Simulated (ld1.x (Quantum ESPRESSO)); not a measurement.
# Cs: generating and testing a PAW potential

Task: generate the file, and judge it by its errors in other configurations, its logarithmic derivatives, its ghosts and its cutoff.

Program: ld1.x (Quantum ESPRESSO) 7.5. Reference atom: PBEsol, scalar-relativistic, spherical and spin-unpolarised. All values are calculated.

**1. The design**

Typed settings, in words:

```
element                 : caesium (Cs, Z = 55)
type                    : PAW
frozen core             : [Kr] 4d10
valence charge          : 9
reference configuration : 5s2 5p6 5d0 6s1 6p0
partial waves           : 5s (bound): rcut 2.60, rcutus 2.95 bohr; 6s (bound): rcut 2.60, rcutus 2.95 bohr; 5p (bound): rcut 2.75, rcutus 3.20 bohr; 6p (bound, empty): rcut 2.75, rcutus 3.20 bohr; 5d (bound, empty): rcut 3.45, rcutus 4.65 bohr; 5d channel at 0.5 Ry: rcut 3.45, rcutus 4.65 bohr
local potential         : all-electron potential smoothed inside 2.60 bohr (lloc = -1)
core correction         : a·sin(br)/r model core, default radius (core density twice the valence density)
augmentation charge     : PSQ, inside the norm-conserving radii
```

The outer shells as boxes (Hund's rule for the drawing; the calculation is spin-unpolarised):

```
[Kr] core
4d [↑↓][↑↓][↑↓][↑↓][↑↓]
5s [↑↓]
5p [↑↓][↑↓][↑↓]
5d [  ][  ][  ][  ][  ]
6s [↑ ]
6p [  ][  ][  ]
```

An earlier all-electron run gives the scale for the radii.

All-electron outer shells of the reference configuration (PBEsol, scalar-relativistic, ld1.x):

| shell | level (eV) | outermost node (bohr) | outermost maximum (bohr) |
| --- | --- | --- | --- |
| 4p | -160.62 | 0.36 | 0.67 |
| 4d | -74.20 | 0.33 | 0.72 |
| 5s | -26.79 | 0.82 | 1.54 |
| 5p | -13.55 | 0.89 | 1.79 |
| 6s | -2.08 | 2.11 | 4.80 |
| 6p | -0.73 | 2.61 | 6.64 |
| 5d | -0.38 | 1.06 | 3.42 |

**2. Generation**

Cs.in

```
 &input
   title='Cs', zed=55., rel=1, dft='PBESOL', iswitch=3,
   config='[Xe] 5d0 6s1 6p0',
   nld=3, rlderiv=5.05, eminld=-4.0, emaxld=5.0, deld=0.02
 /
 &inputp
   pseudotype=3, lpaw=.true., tm=.true., lloc=-1, rcloc=2.60,
   nlcc=.true.,
   which_augfun='PSQ', rmatch_augfun_nc=.true.,
   file_pseudopw='Cs.UPF', file_wfcaegen='ae.wfc', file_wfcncgen='nc.wfc', file_beta='beta', file_chi='chi', file_wfcusgen='us.wfc'
 /
6
5S  1  0   2.00   0.00  2.60  2.95  0.0
6S  2  0   1.00   0.00  2.60  2.95  0.0
5P  2  1   6.00   0.00  2.75  3.20  0.0
6P  3  1   0.00   0.00  2.75  3.20  0.0
5D  3  2   0.00   0.00  3.45  4.65  0.0
5D  3  2   0.00   0.50  3.45  4.65  0.0
 &test
   configts(1)='5s2 5p6 5d0 6s1 6p0'
 /
```

Command:

```sh
ld1.x < Cs.in > Cs.out
```

Output in Cs.out (without the banner and most projector matrices):

```text
     Program LD1 v.7.5
     --------------------------- All-electron run ----------------------------

     Cs
     scalar relativistic calculation

     atomic number is 55.00
     dft =PBESOL   lsd =0 sic =0 latt =0  beta=0.20 tr2=1.0E-14
     Exchange-correlation= PBESOL
                           (   1   4  10   8   0   0   0)
     mesh =1251 r(mesh) = 101.25750 a.u. xmin = -7.00 dx = 0.01250
     1 Ry =  13.60569312 eV, c = 137.03599908

     n l     nl                  e(Ry)          e(Ha)          e(eV)
     1 0     1S 1( 2.00)     -2630.0025     -1315.0013    -35783.0072
     2 0     2S 1( 2.00)      -412.5654      -206.2827     -5613.2377
     2 1     2P 1( 6.00)      -370.1423      -185.0711     -5036.0419
     3 0     3S 1( 2.00)       -85.7545       -42.8773     -1166.7495
     3 1     3P 1( 6.00)       -72.1047       -36.0523      -981.0342
     4 0     4S 1( 2.00)       -16.1708        -8.0854      -220.0153
     4 1     4P 1( 6.00)       -11.8056        -5.9028      -160.6236
     3 2     3D 1(10.00)       -52.0581       -26.0291      -708.2868
     5 0     5S 1( 2.00)        -1.9689        -0.9844       -26.7881
     5 1     5P 1( 6.00)        -0.9956        -0.4978       -13.5452
     4 2     4D 1(10.00)        -5.4537        -2.7268       -74.2012
     5 2     5D 1( 0.00)        -0.0276        -0.0138        -0.3756
     6 0     6S 1( 1.00)        -0.1531        -0.0766        -2.0834
     6 1     6P 1( 0.00)        -0.0534        -0.0267        -0.7267

     final scf error:  6.1E-15 reached in  28 iterations

     Etot =  -15567.613527 Ry,   -7783.806764 Ha, -211808.172310 eV

     Ekin =   16401.525549 Ry,    8200.762775 Ha,  223154.123370 eV
     Encl =  -37679.645765 Ry,  -18839.822882 Ha, -512657.697259 eV
     Eh   =    6088.192687 Ry,    3044.096343 Ha,   82834.081369 eV
     Exc  =    -377.685998 Ry,    -188.842999 Ha,   -5138.679789 eV

     normalization and overlap integrals

     s(1S/1S) =  1.000000  <r> =   0.0261  <r2> =    0.0009  r(max) =   0.0169
     s(2S/2S) =  1.000000  <r> =   0.1122  <r2> =    0.0148  r(max) =   0.0947
     s(2P/2P) =  1.000000  <r> =   0.0982  <r2> =    0.0118  r(max) =   0.0765
     s(3S/3S) =  1.000000  <r> =   0.2992  <r2> =    0.1023  r(max) =   0.2739
     s(3P/3P) =  1.000000  <r> =   0.2971  <r2> =    0.1024  r(max) =   0.2672
     s(4S/4S) =  1.000000  <r> =   0.6949  <r2> =    0.5451  r(max) =   0.6409
     s(4P/4P) =  1.000000  <r> =   0.7397  <r2> =    0.6227  r(max) =   0.6738
     s(3D/3D) =  1.000000  <r> =   0.2736  <r2> =    0.0885  r(max) =   0.2215
     s(5S/5S) =  1.000000  <r> =   1.7396  <r2> =    3.4132  r(max) =   1.5375
     s(5P/5P) =  1.000000  <r> =   2.0855  <r2> =    4.9694  r(max) =   1.7863
     s(4D/4D) =  1.000000  <r> =   0.8370  <r2> =    0.8161  r(max) =   0.7172
     s(5D/5D) =  1.000000  <r> =   6.1365  <r2> =   49.0431  r(max) =   3.4218
     s(6S/6S) =  1.000000  <r> =   5.6799  <r2> =   36.7737  r(max) =   4.7954
     s(6P/6P) =  1.000000  <r> =   8.0148  <r2> =   73.6561  r(max) =   6.6370

     ------------------------ End of All-electron run ------------------------

     --------------------- Generating PAW atomic setup --------------------

      Generating local potential from pseudized AE potential:
      Matching radius rcloc =   2.6000

      Local pseudo, rcloc= 2.632 Estimated cut-off energy=     3.62 Ry

      Computing core charge for nlcc:

       r > 1.26 : true rho core
       r < 1.26 : rho core = a sin(br)/r    a=  10.68  b=   2.16

      Integrated core pseudo-charge :   7.92
      Wfc-us  5S rcutus= 2.982  Estimated cut-off energy=     6.28 Ry
      Wfc-us  6S rcutus= 2.982  Estimated cut-off energy=    12.75 Ry
      Wfc-us  5P rcutus= 3.214  Estimated cut-off energy=     8.20 Ry
      Wfc-us  6P rcutus= 3.214  Estimated cut-off energy=    14.97 Ry
      Wfc-us  5D rcutus= 4.677  Estimated cut-off energy=     5.10 Ry
      Wfc-us  5D rcutus= 4.677  Estimated cut-off energy=     9.47 Ry

     Required augmentation: PSQ   radius:    4.650000

     Q pseudized with Bessel functions
     Expected ecutrho=     598.7918 due to l1=  0   l2=  1

     Estimated PAW energy = -409.386061 Ryd

     The PAW screened D coefficients
     2.18755     1.40970     0.00000     0.00000     0.00000     0.00000
     1.40970     0.65889     0.00000     0.00000     0.00000     0.00000
     0.00000     0.00000     0.11289     0.20916     0.00000     0.00000
     0.00000     0.00000     0.20916     0.06272     0.00000     0.00000
     0.00000     0.00000     0.00000     0.00000    -0.01005     0.05482
     0.00000     0.00000     0.00000     0.00000     0.05482    -0.02799

     The PAW descreened D coefficients (US)
     0.65490    -0.08443     0.00000     0.00000     0.00000     0.00000
    -0.08443    -0.61247     0.00000     0.00000     0.00000     0.00000
     0.00000     0.00000     0.88272    -0.04589     0.00000     0.00000
     0.00000     0.00000    -0.04589    -0.17589     0.00000     0.00000
     0.00000     0.00000     0.00000     0.00000     0.16287     0.27955
     0.00000     0.00000     0.00000     0.00000     0.27955     0.05936

     ------------------- End of pseudopotential generation -------------------

     [... the all-electron block is printed once more ...]


     Computing logarithmic derivative in   5.07302
     Computing logarithmic derivative in   5.07302
     Computing the partial wave expansion
     R is outside the sphere for l=    0 j= 0.00
     R is outside the sphere for l=    0 j= 0.00
     R is outside the sphere for l=    1 j= 0.00
     R is outside the sphere for l=    1 j= 0.00
     R is outside the sphere for l=    2 j= 0.00
     R is outside the sphere for l=    2 j= 0.00

     ---------------------- Testing the pseudopotential ----------------------

     Cs
     scalar relativistic calculation

     atomic number is 55.00   valence charge is  9.00
     dft = SLA  PW   PSX  PSC   lsd =0 sic =0 latt =0  beta=0.20 tr2=1.0E-14
     mesh =1251 r(mesh) = 101.25750 xmin = -7.00 dx = 0.01250

     n l     nl             e AE (Ry)        e PS (Ry)    De AE-PS (Ry)
     1 0     5S   1( 2.00)       -1.96889       -1.96888       -0.00001
     2 1     5P   1( 6.00)       -0.99555       -0.99555       -0.00001
     3 2     5D   1( 0.00)       -0.02761       -0.02761       -0.00000
     2 0     6S   1( 1.00)       -0.15313       -0.15313       -0.00000
     3 1     6P   1( 0.00)       -0.05341       -0.05341       -0.00000

     eps = 8.9E-15  iter =  8

     Etot =  -15567.613527 Ry,   -7783.806764 Ha, -211808.172310 eV
     Etotps =  -409.386060 Ry,    -204.693030 Ha,   -5569.981101 eV

     Ekin =      73.741220 Ry,      36.870610 Ha,    1003.300408 eV
     Encl =    -137.722045 Ry,     -68.861023 Ha,   -1873.803882 eV
     Ehrt =      32.280786 Ry,      16.140393 Ha,     439.202475 eV
     Ecxc =    -377.686021 Ry,    -188.843011 Ha,   -5138.680102 eV
     (Ecc =     -11.632163 Ry,      -5.816081 Ha,    -158.263640 eV)

     ---------------------- End of pseudopotential test ----------------------
```

Run time: 4 s. Hardware: 1 thread of Neoverse-V1, shared host. This counts the later configuration tests of the new file too.

Partial waves on a coarse radial grid (AE all-electron, PS pseudo):

```
r (bohr)    6s AE    6s PS    5d AE   5d PS
   0.233   0.0819   0.1820   0.0663  0.0005
   0.465  -0.1047   0.3336  -0.0972  0.0037
   0.698  -0.0701   0.4333  -0.1294  0.0122
   0.930   0.0808   0.4686  -0.0549  0.0276
   1.162   0.1814   0.4416   0.0462  0.0506
   1.395   0.2028   0.3643   0.1393  0.0812
   1.628   0.1642   0.2558   0.2141  0.1180
   1.860   0.0919   0.1368   0.2702  0.1588
   2.093   0.0053   0.0221   0.3105  0.2014
   2.325  -0.0820  -0.0784   0.3382  0.2427
   2.558  -0.1633  -0.1635   0.3563  0.2805
   2.790  -0.2343  -0.2344   0.3674  0.3125
   3.023  -0.2943  -0.2943   0.3735  0.3376
   3.255  -0.3431  -0.3431   0.3761  0.3554
   3.488  -0.3817  -0.3817   0.3764  0.3663
   3.720  -0.4113  -0.4113   0.3754  0.3714
   3.953  -0.4331  -0.4331   0.3734  0.3725
   4.185  -0.4484  -0.4484   0.3710  0.3710
   4.418  -0.4581  -0.4581   0.3684  0.3684
   4.650  -0.4631  -0.4631   0.3656  0.3656
   4.883  -0.4640  -0.4640   0.3626  0.3626
   5.115  -0.4614  -0.4614   0.3593  0.3593
   5.348  -0.4555  -0.4555   0.3555  0.3555
   5.580  -0.4470  -0.4470   0.3512  0.3512
   5.813  -0.4360  -0.4360   0.3464  0.3464
   6.045  -0.4232  -0.4232   0.3409  0.3409
```

**3. Configuration tests**

Cs.test.in

```
 &input
   title='Cs', zed=55., rel=1, dft='PBESOL', iswitch=2,
   config='[Xe] 5d0 6s1 6p0'
 /
 &test
   file_pseudo='Cs.UPF', nconf=8,
   configts(1)='5s2 5p6 5d0 6s1 6p0',
   configts(2)='5s2 5p6 5d0 6s0 6p0',
   configts(3)='5s2 5p6 5d0 6s0.5 6p0',
   configts(4)='5s2 5p6 5d0 6s0 6p1',
   configts(5)='5s2 5p6 5d0.5 6s0.5 6p0',
   configts(6)='5s2 5p5 5d0 6s1 6p0',
   configts(7)='5s2 5p6 5d1 6s0 6p0',
   configts(8)='5s1 5p6 5d0 6s1 6p0'
 /
```

Command:

```sh
ld1.x < Cs.test.in > Cs.test.out
```

Cs.test.out, the pseudopotential blocks:

```text
     ---------------------- Testing the pseudopotential ----------------------

     Cs
     scalar relativistic calculation

     atomic number is 55.00   valence charge is  9.00
     dft =SLA  PW   PSX  PSC   lsd =0 sic =0 latt =0  beta=0.20 tr2=1.0E-14
     mesh =1251 r(mesh) = 101.25750 xmin = -7.00 dx = 0.01250

     n l     nl             e AE (Ry)        e PS (Ry)    De AE-PS (Ry)
     1 0     5S   1( 2.00)       -1.96889       -1.96888       -0.00001
     2 1     5P   1( 6.00)       -0.99555       -0.99555       -0.00001
     3 2     5D   1( 0.00)       -0.02761       -0.02761       -0.00000
     2 0     6S   1( 1.00)       -0.15313       -0.15313       -0.00000
     3 1     6P   1( 0.00)       -0.05341       -0.05341       -0.00000

     eps = 4.0E-15  iter = 16

     Etot =  -15567.613527 Ry,   -7783.806764 Ha, -211808.172310 eV
     Etotps =  -409.386060 Ry,    -204.693030 Ha,   -5569.981095 eV

     Ekin =      73.741219 Ry,      36.870610 Ha,    1003.300397 eV
     Encl =    -137.722044 Ry,     -68.861022 Ha,   -1873.803865 eV
     Ehrt =      32.280786 Ry,      16.140393 Ha,     439.202473 eV
     Ecxc =    -377.686021 Ry,    -188.843011 Ha,   -5138.680101 eV
     (Ecc =     -11.632163 Ry,      -5.816081 Ha,    -158.263640 eV)

     ---------------------- End of pseudopotential test ----------------------

     ---------------------- Testing the pseudopotential ----------------------

     Cs
     [...]
     n l     nl             e AE (Ry)        e PS (Ry)    De AE-PS (Ry)
     1 0     5S   1( 2.00)       -2.35063       -2.35025       -0.00037
     2 1     5P   1( 6.00)       -1.37329       -1.37303       -0.00026
     3 2     5D   1( 0.00)       -0.31799       -0.32019        0.00220
     2 0     6S   1( 0.00)       -0.40595       -0.40585       -0.00010
     3 1     6P   1( 0.00)       -0.24541       -0.24541       -0.00000

     eps = 4.0E-15  iter = 13

     Etot =  -15567.334831 Ry,   -7783.667416 Ha, -211804.380460 eV
     Etotps =  -409.107387 Ry,    -204.553694 Ha,   -5566.189568 eV
     dEtot_ae =       0.278696 Ry
     dEtot_ps =       0.278672 Ry,   Delta E=       0.000024 Ry

     [...]
     ---------------------- End of pseudopotential test ----------------------

     ---------------------- Testing the pseudopotential ----------------------

     Cs
     [...]
     n l     nl             e AE (Ry)        e PS (Ry)    De AE-PS (Ry)
     1 0     5S   1( 2.00)       -2.14712       -2.14704       -0.00008
     2 1     5P   1( 6.00)       -1.17247       -1.17242       -0.00005
     3 2     5D   1( 0.00)       -0.16106       -0.16153        0.00047
     2 0     6S   1( 0.50)       -0.27669       -0.27666       -0.00003
     3 1     6P   1( 0.00)       -0.15218       -0.15219        0.00001

     eps = 9.0E-15  iter = 11

     Etot =  -15567.506433 Ry,   -7783.753216 Ha, -211806.715214 eV
     Etotps =  -409.278966 Ry,    -204.639483 Ha,   -5568.524013 eV
     dEtot_ae =       0.107095 Ry
     dEtot_ps =       0.107094 Ry,   Delta E=       0.000001 Ry

     [...]
     ---------------------- End of pseudopotential test ----------------------

     ---------------------- Testing the pseudopotential ----------------------

     Cs
     [...]
     n l     nl             e AE (Ry)        e PS (Ry)    De AE-PS (Ry)
     1 0     5S   1( 2.00)       -2.06360       -2.06336       -0.00024
     2 1     5P   1( 6.00)       -1.08776       -1.08759       -0.00017
     3 2     5D   1( 0.00)       -0.07929       -0.07968        0.00040
     2 0     6S   1( 0.00)       -0.19454       -0.19450       -0.00005
     3 1     6P   1( 1.00)       -0.09398       -0.09398       -0.00001

     eps = 5.4E-15  iter = 20

     Etot =  -15567.514152 Ry,   -7783.757076 Ha, -211806.820239 eV
     Etotps =  -409.286718 Ry,    -204.643359 Ha,   -5568.629485 eV
     dEtot_ae =       0.099375 Ry
     dEtot_ps =       0.099342 Ry,   Delta E=       0.000034 Ry

     [...]
     ---------------------- End of pseudopotential test ----------------------

     ---------------------- Testing the pseudopotential ----------------------

     Cs
     [...]
     n l     nl             e AE (Ry)        e PS (Ry)    De AE-PS (Ry)
     1 0     5S   1( 2.00)       -1.97226       -1.97243        0.00017
     2 1     5P   1( 6.00)       -0.99995       -1.00005        0.00011
     3 2     5D   1( 0.50)       -0.03331       -0.03334        0.00002
     2 0     6S   1( 0.50)       -0.15583       -0.15583       -0.00000
     3 1     6P   1( 0.00)       -0.06038       -0.06039        0.00001

     eps = 6.3E-15  iter = 10

     Etot =  -15567.551536 Ry,   -7783.775768 Ha, -211807.328876 eV
     Etotps =  -409.324038 Ry,    -204.662019 Ha,   -5569.137255 eV
     dEtot_ae =       0.061991 Ry
     dEtot_ps =       0.062021 Ry,   Delta E=      -0.000030 Ry

     [...]
     ---------------------- End of pseudopotential test ----------------------

     ---------------------- Testing the pseudopotential ----------------------

     Cs
     [...]
     n l     nl             e AE (Ry)        e PS (Ry)    De AE-PS (Ry)
     1 0     5S   1( 2.00)       -2.66494       -2.65822       -0.00672  !
     2 1     5P   1( 5.00)       -1.65236       -1.64766       -0.00470
     3 2     5D   1( 0.00)       -0.49588       -0.50680        0.01092  !
     2 0     6S   1( 1.00)       -0.54078       -0.54227        0.00149
     3 1     6P   1( 0.00)       -0.35706       -0.35631       -0.00075

     eps = 1.8E-15  iter = 52

     Etot =  -15566.298417 Ry,   -7783.149209 Ha, -211790.279324 eV
     Etotps =  -408.072136 Ry,    -204.036068 Ha,   -5552.104253 eV
     dEtot_ae =       1.315110 Ry
     dEtot_ps =       1.313924 Ry,   Delta E=       0.001187 Ry

     [...]
     ---------------------- End of pseudopotential test ----------------------

     ---------------------- Testing the pseudopotential ----------------------

     Cs
     [...]
     n l     nl             e AE (Ry)        e PS (Ry)    De AE-PS (Ry)
     1 0     5S   1( 2.00)       -1.98319       -1.98326        0.00007
     2 1     5P   1( 6.00)       -1.01166       -1.01167        0.00000
     3 2     5D   1( 1.00)       -0.04218       -0.04219        0.00001
     2 0     6S   1( 0.00)       -0.16024       -0.16022       -0.00002
     3 1     6P   1( 0.00)       -0.06963       -0.06964        0.00002

     eps = 6.4E-15  iter = 17

     Etot =  -15567.491366 Ry,   -7783.745683 Ha, -211806.510221 eV
     Etotps =  -409.263842 Ry,    -204.631921 Ha,   -5568.318238 eV
     dEtot_ae =       0.122161 Ry
     dEtot_ps =       0.122218 Ry,   Delta E=      -0.000056 Ry

     [...]
     ---------------------- End of pseudopotential test ----------------------
```

1 test gave no usable energy difference (5s1 5p6 5d0 6s1 6p0); the test run stopped with "negative rho".

Excitation and ionisation energies from 5s2 5p6 5d0 6s1 6p0, with the error of the potential. The frozen-core shift comes from a second all-electron run, not shown, with the core orbitals held at their reference shape; it is that run's ΔE less the relaxed one.

```csv
valence configuration,charge,ΔE all-electron (eV),error AE − PS (meV),frozen-core shift (meV)
5s2 5p6 5d0 6s0 6p0,+1,3.792,+0.3,+0.1
5s2 5p6 5d0 6s0.5 6p0,+0.5,1.457,0.0,0.0
5s2 5p6 5d0 6s0 6p1,0,1.352,+0.5,-0.2
5s2 5p6 5d0.5 6s0.5 6p0,0,0.843,-0.4,+0.5
5s2 5p5 5d0 6s1 6p0,+1,17.893,+16,+11
5s2 5p6 5d1 6s0 6p0,0,1.662,-0.8,+1.1
```

**4. Scattering by logarithmic derivatives**

Taken from the files of the generation run. The phase is arctan(r·u′/u) with u = r·R, unwrapped, with energies in Ry. A pole is an energy at which the radial function vanishes at the test radius. The pseudo phase is shifted by a multiple of π to meet the all-electron one at the reference energy. Levels narrower than the energy grid can be missing from the poles. Left out: p, d, where the overlap operator is not positive , so their phases aren't trusted. The last column is the largest difference on the grid between −1 and +1 Ry.

```tsv
channel	radius (bohr)	reference (Ry)	poles AE	poles PS	window around the reference with phases within 0.05 rad (Ry)	largest difference near zero (rad)
s	5.07	-0.15	-1.97, 0.39, 2.75	-1.97, 0.39, 2.79	below 1.4	0.001
```

Phases (rad) along the scan:

```
E (Ry)     s AE     s PS
 -4.00    1.468    1.468
 -3.52    1.461    1.461
 -3.04    1.452    1.452
 -2.56    1.440    1.440
 -2.08    1.420    1.420
 -1.60   -1.742   -1.742
 -1.12   -1.787   -1.787
 -0.64   -1.903   -1.903
 -0.16   -3.228   -3.228
  0.32   -4.676   -4.676
  0.80   -4.865   -4.864
  1.28   -5.381   -5.364
  1.76   -7.559   -7.548
  2.24   -7.774   -7.770
  2.72   -7.850   -7.845
  3.20   -7.907   -7.899
  3.68   -7.988   -7.968
  4.16   -8.323   -8.164
  4.64  -10.662  -10.377
```

**5. Plane-wave convergence, by spherical Bessel functions**

This step uses the generator's waves and projectors in a separate script. Basis: spherical Bessel functions vanishing at 20 bohr, q² up to the cutoff; potential fixed at the reference.

No cutoffs are read. The overlap operator is not positive in p, d (lowest eigenvalue -1.560), so the test is not defined there. The ghost test is not conclusive.

**6. Summary of results**

| quantity | value |
| --- | --- |
| cutoffs | not determined |
| bound ghosts | not determined |
| largest test error (AE − PS) | +16 meV, for 5s2 5p5 5d0 6s1 6p0 (1 test unsolved) |
| largest phase difference near zero energy, channels read | 0.001 rad |
| lowest eigenvalue of the overlap (Bessel basis) | -1.560 (d) |
| density cutoff estimated by the generator | 599 Ry |

In words: The overlap operator is not positive definite in p, d, so a plane-wave run would break down once the basis is large enough. The worst unpolarised test, 5s2 5p5 5d0 6s1 6p0, is off by 16 meV on 17.9 eV; by total energies transferability rates as good where solved. No cutoffs are read. Ghosts could not be judged. Near zero energy the phases of the channels with partial waves that could be evaluated agree within 0.001 rad. All of this concerns the isolated atom, not yet a solid.
